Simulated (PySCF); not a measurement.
**Ways to converge the SCF of TeH⁺ (triplet)**

Do solver options change the result for TeH⁺ (triplet), or only the number of cycles?

Program: PySCF 2.14.0. Level of theory: each script names its method and basis. These are calculated values, not measurements.

5 further runs of the same task are left out: 1 for a known fault of the program, 4 that didn't finish.

## 1. The system as given

TeH⁺ (triplet): 2 atoms, charge 1, spin multiplicity 3.

No contacts short enough for the rule that draws bonds.

## 2. The base run

The input, input.py:

```python
from pyscf import gto, scf

mol = gto.M(
    atom='Te 0 0 0; H 0 0 2.001',
    basis='def2-svpd',
    ecp={'Te': 'def2-svpd'},
    charge=1,
    spin=2,
    verbose=4,
)
mf = scf.UHF(mol)
mf.kernel()
mf.nuc_grad_method().kernel()
mf.dip_moment()
print('orbital energies (hartree):', [e[max(0, n-3):n+3].round(4) for e, n in zip(mf.mo_energy, mol.nelec)])
```

Launch:

```bash
python input.py
```

Its log is not repeated here.

In short: E(SCF) = -267.252301 Eh, 13 cycles, ⟨S²⟩ = 2.139, gradient on the second atom 0.0495 Eh/bohr.

The bond length is a typed value, not an optimised one. The dipole of an ion depends on the origin. The triplet is typed in the script; nothing here shows that it is the ground state.

## 3. Point-group symmetry on

Variant 1 changes point-group symmetry: off → on.

input.py, as its differences from that of step 2:

```diff
@@ -8,2 +8,3 @@
     spin=2,
+    symmetry=True,
     verbose=4,
```

Launch:

```bash
python input.py
```

Standard output, cut to the lines that bear on the results:

```text
[lines on the frontier levels of each cycle are left out]
PySCF version 2.14.0

[INPUT] verbose = 4
[INPUT] num. atoms = 2
[INPUT] num. electrons = 24
[INPUT] charge = 1
[INPUT] spin (= nelec alpha-beta = 2S) = 2
[INPUT] symmetry True subgroup None
[INPUT] Mole.unit = angstrom
[INPUT] Symbol           X                Y                Z      unit          X                Y                Z       unit  Magmom
[INPUT]  1 Te     0.000000000000   0.000000000000   0.000000000000 AA    0.000000000000   0.000000000000   0.000000000000 Bohr   0.0
[INPUT]  2 H      0.000000000000   0.000000000000   2.001000000000 AA    0.000000000000   0.000000000000   3.781341975255 Bohr   0.0

nuclear repulsion = 6.34695305451274
point group symmetry = Coov
symmetry origin: [0.         0.         0.07134608]
symmetry axis x: [1. 0. 0.]
symmetry axis y: [0. 1. 0.]
symmetry axis z: [0. 0. 1.]
num. orbitals of irrep A1 = 17
num. orbitals of irrep E1x = 10
num. orbitals of irrep E1y = 10
num. orbitals of irrep E2x = 3
num. orbitals of irrep E2y = 3
number of shells = 17
number of NR pGTOs = 80
number of NR cGTOs = 43
basis = def2-svpd
ecp = {'Te': 'def2-svpd'}

******** <class 'pyscf.scf.uhf_symm.SymAdaptedUHF'> ********
method = SymAdaptedUHF
initial guess = minao
damping factor = 0
level_shift factor = 0
DIIS = <class 'pyscf.scf.diis.CDIIS'>
diis_start_cycle = 1
diis_space = 8
diis_damp = 0
SCF conv_tol = 1e-09
SCF conv_tol_grad = None
SCF max_cycles = 50
direct_scf = True
direct_scf_tol = 1e-13
number electrons alpha = 13  beta = 11
Freeze 0 electrons in irreps []
    24 free electrons in irreps A1 E1x E1y E2x E2y
Set gradient conv threshold to 3.16228e-05
init E= -238.695091950917

cycle= 1 E= -266.738748996441  delta_E=  -28  |g|= 1.13  |ddm|= 5.03
cycle= 2 E= -267.21167937146  delta_E= -0.473  |g|= 0.337  |ddm|= 2.67
cycle= 3 E= -267.249105852256  delta_E= -0.0374  |g|= 0.0266  |ddm|= 0.459
cycle= 4 E= -267.250156955899  delta_E= -0.00105  |g|= 0.0121  |ddm|= 0.057
cycle= 5 E= -267.250610496991  delta_E= -0.000454  |g|= 0.00877  |ddm|= 0.037
cycle= 6 E= -267.250958654157  delta_E= -0.000348  |g|= 0.00785  |ddm|= 0.0301
cycle= 7 E= -267.251833579595  delta_E= -0.000875  |g|= 0.00518  |ddm|= 0.0943
cycle= 8 E= -267.252292370331  delta_E= -0.000459  |g|= 0.00149  |ddm|= 0.133
cycle= 9 E= -267.252283285493  delta_E= 9.08e-06  |g|= 0.00119  |ddm|= 0.0344
cycle= 10 E= -267.252300296866  delta_E= -1.7e-05  |g|= 0.000302  |ddm|= 0.0267
cycle= 11 E= -267.252300925864  delta_E= -6.29e-07  |g|= 9.98e-05  |ddm|= 0.00585
cycle= 12 E= -267.252301025366  delta_E= -9.95e-08  |g|= 9.92e-06  |ddm|= 0.00166
cycle= 13 E= -267.252301025578  delta_E= -2.12e-10  |g|= 1.94e-06  |ddm|= 3.89e-05
Extra cycle  E= -267.252301025583  delta_E= -5.57e-12  |g|= 8.26e-07  |ddm|= 4e-06
converged SCF energy = -267.252301025583  <S^2> = 2.1389764  2S+1 = 3.0912628

******** <class 'pyscf.grad.uhf.Gradients'> for <class 'pyscf.scf.uhf_symm.SymAdaptedUHF'> ********
unit = Eh/Bohr
--------------- SymAdaptedUHF gradients ---------------
         x                y                z
0 Te     0.0000000000     0.0000000000    -0.0495036352
1 H     0.0000000000     0.0000000000     0.0495036352
----------------------------------------------

WARN: System has nonzero charge 1; the dipole moment is origin-dependent.
Location of origin: [0. 0. 0.]

Dipole moment(X, Y, Z, Debye):  0.00000,  0.00000,  1.08673
orbital energies (hartree): [array([-0.6988, -0.6767, -0.6767, -0.1764, -0.0922, -0.0691]), array([-2.2597, -0.9587, -0.7044, -0.2607, -0.2607, -0.1846])]
```

Run time: 1.3 s. Hardware: 1 thread, shared host.

Outcome: E(SCF) = -267.252301 Eh (no change), 13 cycles, ⟨S²⟩ = 2.139, gradient on the second atom 0.0495 Eh/bohr.

## 4. Level shift 0.1 hartree

Variant 2 changes level shift: none → 0.1 hartree.

input.py, as its differences from that of step 2:

```diff
@@ -11,2 +11,3 @@
 mf = scf.UHF(mol)
+mf.level_shift = 0.1
 mf.kernel()
```

Launch:

```bash
python input.py
```

Standard output:

```text
[... 7 set-up lines left out, the same as in an earlier log ...]
[INPUT] symmetry False subgroup None
[... 12 set-up lines left out, the same as in an earlier log ...]
******** <class 'pyscf.scf.uhf.UHF'> ********
method = UHF
[... 2 set-up lines left out, the same as in an earlier log ...]
level_shift factor = 0.1
[... 11 set-up lines left out, the same as in an earlier log ...]
init E= -238.695091950917
[... the frontier-level lines of each cycle are left out ...]

cycle= 1 E= -266.795212182219  delta_E= -28.1  |g|=  1.1  |ddm|= 4.94
cycle= 2 E= -267.234944018059  delta_E= -0.44  |g|= 0.251  |ddm|= 2.32
cycle= 3 E= -267.248907049753  delta_E= -0.014  |g|= 0.0274  |ddm|= 0.245
cycle= 4 E= -267.249958181324  delta_E= -0.00105  |g|= 0.0134  |ddm|= 0.0563
cycle= 5 E= -267.250460557403  delta_E= -0.000502  |g|= 0.00905  |ddm|= 0.0375
cycle= 6 E= -267.250822140185  delta_E= -0.000362  |g|= 0.00795  |ddm|= 0.0303
cycle= 7 E= -267.251433101841  delta_E= -0.000611  |g|= 0.00636  |ddm|= 0.0579
cycle= 8 E= -267.252196700627  delta_E= -0.000764  |g|= 0.00329  |ddm|= 0.115
cycle= 9 E= -267.252212771638  delta_E= -1.61e-05  |g|= 0.00231  |ddm|= 0.00786
cycle= 10 E= -267.252296181623  delta_E= -8.34e-05  |g|= 0.00144  |ddm|= 0.0589
cycle= 11 E= -267.252300432017  delta_E= -4.25e-06  |g|= 0.000285  |ddm|= 0.0117
cycle= 12 E= -267.252300993527  delta_E= -5.62e-07  |g|= 7.22e-05  |ddm|= 0.00297
cycle= 13 E= -267.252301010109  delta_E= -1.66e-08  |g|= 4.23e-05  |ddm|= 0.000299
cycle= 14 E= -267.252301022017  delta_E= -1.19e-08  |g|= 2.03e-05  |ddm|= 0.000328
cycle= 15 E= -267.252301024616  delta_E= -2.6e-09  |g|= 1.39e-05  |ddm|= 0.000455
cycle= 16 E= -267.252301025578  delta_E= -9.62e-10  |g|= 1.62e-06  |ddm|= 0.000139
Extra cycle  E= -267.252301025581  delta_E= -3.47e-12  |g|= 5.69e-07  |ddm|= 6.61e-06
converged SCF energy = -267.252301025581  <S^2> = 2.1389833  2S+1 = 3.0912672

******** <class 'pyscf.grad.uhf.Gradients'> for <class 'pyscf.scf.uhf.UHF'> ********
unit = Eh/Bohr
--------------- UHF gradients ---------------
         x                y                z
0 Te     0.0000000000    -0.0000000000    -0.0495029624
1 H    -0.0000000000     0.0000000000     0.0495029624
----------------------------------------------

WARN: System has nonzero charge 1; the dipole moment is origin-dependent.
Location of origin: [0. 0. 0.]

Dipole moment(X, Y, Z, Debye): -0.00000, -0.00000,  1.08673
orbital energies (hartree): [array([-0.6988, -0.6767, -0.6767, -0.1764, -0.0922, -0.0691]), array([-2.2597, -0.9587, -0.7044, -0.2607, -0.2607, -0.1846])]
```

Run time: 1.3 s. Hardware: 1 thread, shared host.

Result: E(SCF) = -267.252301 Eh (no change), 16 cycles, ⟨S²⟩ = 2.139, gradient on the second atom 0.0495 Eh/bohr.

## 5. DIIS space 12

Variant 3 changes DIIS space: default → 12.

input.py, as its differences from that of step 2:

```diff
@@ -11,2 +11,3 @@
 mf = scf.UHF(mol)
+mf.diis_space = 12
 mf.kernel()
```

Launch:

```bash
python input.py
```

Standard output:

```text
[... 27 set-up lines left out, the same as in an earlier log ...]
diis_space = 12
[... 8 set-up lines left out, the same as in an earlier log ...]
init E= -238.695091950917
[... the frontier-level lines of each cycle are left out ...]

cycle= 1 E= -266.73874899644  delta_E=  -28  |g|= 1.13  |ddm|= 5.03
cycle= 2 E= -267.21167937146  delta_E= -0.473  |g|= 0.337  |ddm|= 2.67
cycle= 3 E= -267.249105852256  delta_E= -0.0374  |g|= 0.0266  |ddm|= 0.459
cycle= 4 E= -267.250156955899  delta_E= -0.00105  |g|= 0.0121  |ddm|= 0.057
cycle= 5 E= -267.250610496991  delta_E= -0.000454  |g|= 0.00877  |ddm|= 0.037
cycle= 6 E= -267.250958654157  delta_E= -0.000348  |g|= 0.00785  |ddm|= 0.0301
cycle= 7 E= -267.251833579595  delta_E= -0.000875  |g|= 0.00518  |ddm|= 0.0943
cycle= 8 E= -267.252292370332  delta_E= -0.000459  |g|= 0.00149  |ddm|= 0.133
cycle= 9 E= -267.252283285493  delta_E= 9.08e-06  |g|= 0.00119  |ddm|= 0.0344
cycle= 10 E= -267.252300608683  delta_E= -1.73e-05  |g|= 0.00024  |ddm|= 0.0256
cycle= 11 E= -267.252300986046  delta_E= -3.77e-07  |g|= 6.6e-05  |ddm|= 0.00412
cycle= 12 E= -267.252301025341  delta_E= -3.93e-08  |g|= 7.11e-06  |ddm|= 0.00109
cycle= 13 E= -267.252301025583  delta_E= -2.41e-10  |g|= 1.03e-06  |ddm|= 7.39e-05
Extra cycle  E= -267.252301025584  delta_E= -1.48e-12  |g|= 4.22e-07  |ddm|= 1.98e-06
converged SCF energy = -267.252301025584  <S^2> = 2.1389759  2S+1 = 3.0912625

******** <class 'pyscf.grad.uhf.Gradients'> for <class 'pyscf.scf.uhf.UHF'> ********
unit = Eh/Bohr
--------------- UHF gradients ---------------
         x                y                z
0 Te     0.0000000000    -0.0000000000    -0.0495036981
1 H    -0.0000000000     0.0000000000     0.0495036981
----------------------------------------------

WARN: System has nonzero charge 1; the dipole moment is origin-dependent.
Location of origin: [0. 0. 0.]

Dipole moment(X, Y, Z, Debye):  0.00000, -0.00000,  1.08673
orbital energies (hartree): [array([-0.6988, -0.6767, -0.6767, -0.1764, -0.0922, -0.0691]), array([-2.2597, -0.9587, -0.7044, -0.2607, -0.2607, -0.1846])]
```

Run time: 1.3 s. Hardware: 1 thread, shared host.

This run: E(SCF) = -267.252301 Eh (no change), 13 cycles, ⟨S²⟩ = 2.139, gradient on the second atom 0.0495 Eh/bohr.

## 6. Damping 0.95

Variant 4 changes damping: none → 0.95.

input.py, as its differences from that of step 2:

```diff
@@ -11,2 +11,4 @@
 mf = scf.UHF(mol)
+mf.damp = 0.95
+mf.diis_start_cycle = 8
 mf.kernel()
```

Launch:

```bash
python input.py
```

Standard output:

```text
[... 23 set-up lines left out, the same as in an earlier log ...]
damping factor = 0.95
[... 2 set-up lines left out, the same as in an earlier log ...]
diis_start_cycle = 8
[... 9 set-up lines left out, the same as in an earlier log ...]
init E= -238.695091950917
[... the frontier-level lines of each cycle are left out ...]

cycle= 1 E= -266.73874899644  delta_E=  -28  |g|= 1.13  |ddm|= 5.03
cycle= 2 E= -266.785285133655  delta_E= -0.0465  |g|= 1.08  |ddm|= 0.137
cycle= 3 E= -266.828583457847  delta_E= -0.0433  |g|= 1.03  |ddm|= 0.13
cycle= 4 E= -266.868699110141  delta_E= -0.0401  |g|= 0.975  |ddm|= 0.123
cycle= 5 E= -266.905713200487  delta_E= -0.037  |g|= 0.926  |ddm|= 0.117
cycle= 6 E= -266.939730763978  delta_E= -0.034  |g|= 0.88  |ddm|= 0.11
cycle= 7 E= -266.970877620073  delta_E= -0.0311  |g|= 0.835  |ddm|= 0.104
cycle= 8 E= -267.232032781564  delta_E= -0.261  |g|= 0.242  |ddm|= 1.88
cycle= 9 E= -267.248798297782  delta_E= -0.0168  |g|= 0.0584  |ddm|=  0.4
cycle= 10 E= -267.250203394546  delta_E= -0.00141  |g|= 0.0112  |ddm|= 0.0785
cycle= 11 E= -267.250645301107  delta_E= -0.000442  |g|= 0.00861  |ddm|= 0.0359
cycle= 12 E= -267.251105821173  delta_E= -0.000461  |g|= 0.00749  |ddm|= 0.0408
cycle= 13 E= -267.252113947259  delta_E= -0.00101  |g|= 0.00359  |ddm|= 0.127
cycle= 14 E= -267.252299670725  delta_E= -0.000186  |g|= 0.000804  |ddm|= 0.0737
cycle= 15 E= -267.252297329507  delta_E= 2.34e-06  |g|= 0.000559  |ddm|= 0.00934
cycle= 16 E= -267.252300675062  delta_E= -3.35e-06  |g|= 0.000211  |ddm|= 0.0131
cycle= 17 E= -267.252300977451  delta_E= -3.02e-07  |g|= 7.04e-05  |ddm|= 0.00405
cycle= 18 E= -267.252301024146  delta_E= -4.67e-08  |g|= 1.32e-05  |ddm|= 0.00132
cycle= 19 E= -267.252301025573  delta_E= -1.43e-09  |g|= 1.6e-06  |ddm|= 0.000206
cycle= 20 E= -267.25230102558  delta_E= -6.93e-12  |g|= 7.88e-07  |ddm|= 2.57e-05
Extra cycle  E= -267.252301025581  delta_E= -5.12e-13  |g|= 5.4e-07  |ddm|= 1.5e-06
converged SCF energy = -267.252301025581  <S^2> = 2.1389834  2S+1 = 3.0912673

******** <class 'pyscf.grad.uhf.Gradients'> for <class 'pyscf.scf.uhf.UHF'> ********
unit = Eh/Bohr
--------------- UHF gradients ---------------
         x                y                z
0 Te    -0.0000000000    -0.0000000000    -0.0495029808
1 H     0.0000000000     0.0000000000     0.0495029808
----------------------------------------------

WARN: System has nonzero charge 1; the dipole moment is origin-dependent.
Location of origin: [0. 0. 0.]

Dipole moment(X, Y, Z, Debye):  0.00000,  0.00000,  1.08673
orbital energies (hartree): [array([-0.6988, -0.6767, -0.6767, -0.1764, -0.0922, -0.0691]), array([-2.2597, -0.9587, -0.7044, -0.2607, -0.2607, -0.1846])]
```

It took 1.3 s on 1 thread, shared host.

Result: E(SCF) = -267.252301 Eh (no change), 20 cycles, ⟨S²⟩ = 2.139, gradient on the second atom 0.0495 Eh/bohr.

The script also starts DIIS later, which adds to the count of cycles.

## 7. Side by side

```tsv
run	E(SCF) (hartree)	from base (eV)	cycles	gap, α spin (eV)
base	-267.252301	0	13	13.61
point-group symmetry on	-267.252301	0.0000	13	13.61
level shift 0.1 hartree	-267.252301	0.0000	16	13.61
DIIS space 12	-267.252301	0.0000	13	13.61
damping 0.95	-267.252301	0.0000	20	13.61
```

Wall time on 1 thread, shared host, start-up included: base 1.3 s; point-group symmetry on 1.3 s; level shift 0.1 hartree 1.3 s; DIIS space 12 1.3 s; damping 0.95 1.3 s.

Distance from each run's final energy (log10 hartree) by cycle:

```tsv
run	cycle 1	cycle 2	cycle 3	cycle 5	cycle 8	cycle 12
base	-0.3	-1.4	-2.5	-2.8	-5.1	-9.7
point-group symmetry on	-0.3	-1.4	-2.5	-2.8	-5.1	-9.7
level shift 0.1 hartree	-0.3	-1.8	-2.5	-2.7	-4.0	-7.5
DIIS space 12	-0.3	-1.4	-2.5	-2.8	-5.1	-9.6
damping 0.95	-0.3	-0.3	-0.4	-0.5	-1.7	-2.9
```

The SCF energy stays the same, to the digits that matter, with point-group symmetry on or level shift 0.1 hartree or DIIS space 12 or damping 0.95. The base needs 13 cycles and the run with damping 0.95 needs 20.
